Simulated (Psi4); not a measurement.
**BSiH4O2F (SMILES OB(F)O[SiH3]) at CAM-B3LYP/6-311+G(d,p)**

Aim: the energy change on altering one bond length of BSiH4O2F at CAM-B3LYP/6-311+G**, from 2 runs. 

The calculation is run with Psi4 1.11.

**1. The structure to begin with**

BSiH4O2F has 9 atoms, charge 0, and is taken as a singlet. SMILES: `OB(F)O[SiH3]`. The shape is that of a PBE0-D4/def2-TZVP optimisation. This is one conformer, not always the lowest.

Bond lengths: O1–B2 1.359 Å, B2–F3 1.334 Å, B2–O4 1.348 Å, O4–Si5 1.655 Å, O1–H6 0.960 Å, Si5–H7 1.480 Å, Si5–H8 1.484 Å, Si5–H9 1.484 Å. Some angles: O1–B2–F3 120.0°, O1–B2–O4 121.1°, F3–B2–O4 118.9°, B2–O4–Si5 131.9°, B2–O1–H6 113.4°, O4–Si5–H7 106.4°, O4–Si5–H8 110.2°, O4–Si5–H9 110.2°, H7–Si5–H8 110.1°, H7–Si5–H9 110.1°.

**2. The energy at CAM-B3LYP/6-311+G(d,p)**

File bfh4o2si.dat:

```
memory 1600 MB

molecule {
  0 1
  O     -3.05020694     1.05201053     0.74455209
  B     -0.74719771     2.18660210     0.66650640
  F     -0.52402105     4.63134079     1.24325082
  O      1.33962685     0.88231313     0.01171630
  Si     1.76538215    -2.10685566    -0.80313360
  H     -4.38888892     2.17299607     1.23606986
  H      4.50113866    -2.40732211    -1.30561178
  H      0.29196269    -2.69777302    -3.11389071
  H      0.97925608    -3.80023924     1.28841527
  units au
  symmetry c1
}

set {
  puream true
  scf_type pk
  dft_radial_points 99
  dft_spherical_points 590
}

energy("cam-b3lyp/6-311+G**")
```

Command:

```sh
$ psi4 -n 1 bfh4o2si.dat bfh4o2si.out
```

bfh4o2si.out:

```text
[...]
  Running in c1 symmetry.
[...]
  Nuclear repulsion =  222.106224998276275
[...]
  Multiplicity = 1
[...]
  Nalpha       = 24
  Nbeta        = 24
[...]
    Number of basis functions: 142
[...]
   @RKS iter   1:  -566.95055755482235   -6.39682e-01   6.96926e-03 DIIS/ADIIS
[...]
   @RKS iter   8:  -567.26146861696134   -2.42750e-07   9.38415e-07 DIIS
[...]
    Orbital Energies [Eh]
    ---------------------
    Doubly Occupied:
       1A    -66.201862     2A    -24.758119     3A    -19.232095
       4A    -19.213177     5A     -6.927286     6A     -5.376530
       7A     -3.737074     8A     -3.733944     9A     -3.733931
      10A     -1.301394    11A     -1.141459    12A     -1.106413
      13A     -0.690527    14A     -0.654178    15A     -0.618917
      16A     -0.561727    17A     -0.553957    18A     -0.513061
      19A     -0.480562    20A     -0.471445    21A     -0.454993
      22A     -0.437999    23A     -0.399198    24A     -0.393871
[...]
  @RKS Final Energy:  -567.26146861696134
   => Energetics <=
    Nuclear Repulsion Energy =            222.1062249982762751
    One-Electron Energy =               -1225.5101184341665430
    Two-Electron Energy =                 476.6032402393240659
    DFT Exchange-Correlation Energy =     -40.4608154203952211
    Empirical Dispersion Energy =           0.0000000000000000
    VV10 Nonlocal Energy =                  0.0000000000000000
    Total Energy =                       -567.2614686169613378
[...]
 Multipole Moments:
 ------------------------------------------------------------------------------------
     Multipole            Electronic (a.u.)      Nuclear  (a.u.)        Total (a.u.)
 ------------------------------------------------------------------------------------
 L = 1.  Multiply by 2.5417464519 to convert [e a0] to [Debye]
 Dipole X            :         -1.7777994            1.2854045           -0.4923949
 Dipole Y            :          7.3179002           -7.5942871           -0.2763869
 Dipole Z            :          2.1110942           -2.1025089            0.0085853
 Magnitude           :                                                    0.5647267
[...]
```

It took 38 s on 1 thread of INTEL XEON PLATINUM 8581C at 2.10GHz (Emerald Rapids), shared host; peak memory 1.1 GiB.

**3. The distorted shape, same level**

File bfh4o2si.inp:

```
memory 1600 mb

molecule m {
  0 1
  O     -4.41804929     1.20223998     0.99578551
  B     -2.11504006     2.33683155     0.91773982
  F     -1.89186340     4.78157023     1.49448424
  O     -0.02821550     1.03254258     0.26294972
  Si     0.39753980    -1.95662621    -0.55190018
  H     -5.75673127     2.32322552     1.48730328
  H      4.50113866    -2.40732211    -1.30561178
  H     -1.07587966    -2.54754357    -2.86265729
  H     -0.38858627    -3.65000979     1.53964869
  units bohr
  symmetry c1
}

set globals {
  reference            rks
  puream               true
  scf_type             pk
  dft_radial_points    99
  dft_spherical_points 590
}

e_tot = energy("cam-b3lyp/6-311+G**")
```

Command:

```sh
$ psi4 bfh4o2si.inp bfh4o2si.out -n 1
```

bfh4o2si.out:

```text
[...]
  Running in c1 symmetry.
[...]
  Nuclear repulsion =  219.684446693999547
[...]
  Multiplicity = 1
[...]
  Nalpha       = 24
  Nbeta        = 24
[...]
    Number of basis functions: 142
[...]
   @RKS iter   1:  -566.86433377168782   -7.10062e-01   6.99370e-03 ADIIS/DIIS
[...]
   @RKS iter   9:  -567.18415488490996   -2.31984e-08   3.38453e-07 DIIS
[...]
    Orbital Energies [Eh]
    ---------------------
    Doubly Occupied:
       1A    -66.244330     2A    -24.764478     3A    -19.239546
       4A    -19.226452     5A     -6.936986     6A     -5.413046
       7A     -3.773395     8A     -3.772108     9A     -3.769844
      10A     -1.307695    11A     -1.149927    12A     -1.117797
      13A     -0.697629    14A     -0.661558    15A     -0.623771
      16A     -0.565502    17A     -0.561221    18A     -0.521817
      19A     -0.491173    20A     -0.471459    21A     -0.455317
      22A     -0.446923    23A     -0.407109    24A     -0.340610
[...]
  @RKS Final Energy:  -567.18415488490996
   => Energetics <=
    Nuclear Repulsion Energy =            219.6844466939995471
    One-Electron Energy =               -1220.0419700933516651
    Two-Electron Energy =                 473.5377942320253055
    DFT Exchange-Correlation Energy =     -40.3644257175830745
    Empirical Dispersion Energy =           0.0000000000000000
    VV10 Nonlocal Energy =                  0.0000000000000000
    Total Energy =                       -567.1841548849099581
[...]
 Multipole Moments:
 ------------------------------------------------------------------------------------
     Multipole            Electronic (a.u.)      Nuclear  (a.u.)        Total (a.u.)
 ------------------------------------------------------------------------------------
 L = 1.  Multiply by 2.5417464519 to convert [e a0] to [Debye]
 Dipole X            :         -2.9552024            1.9493517           -1.0058507
 Dipole Y            :          7.4845938           -7.6672081           -0.1826143
 Dipole Z            :          2.3367262           -2.2244569            0.1122692
 Magnitude           :                                                    1.0284396
[...]
```

It took 41 s on 1 thread of INTEL XEON PLATINUM 8581C at 2.10GHz (Emerald Rapids), shared host; peak memory 1.1 GiB.

**4. Results**

Level: CAM-B3LYP/6-311+G**.

| quantity | value |
| --- | --- |
| first shape: total energy | -567.26147 Eh |
| first shape: dipole moment | 1.44 D |
| first shape: HOMO energy | -10.72 eV |
| first shape: LUMO energy | 0.24 eV |
| first shape: HOMO–LUMO gap | 10.96 eV |
| distorted shape: total energy | -567.18415 Eh |
| distorted shape: dipole moment | 2.61 D |
| distorted shape: HOMO energy | -9.27 eV |
| distorted shape: LUMO energy | -0.41 eV |
| distorted shape: HOMO–LUMO gap | 8.86 eV |
| energy change with the Si5–H7 bond stretched from 1.480 to 2.221 Å | 2.104 eV |

**Reading.** With the Si5–H7 bond stretched from 1.480 to 2.221 Å the energy rises by 2.10 eV (203 kJ/mol). The first shape isn't relaxed at this level, so the change isn't measured from a minimum.
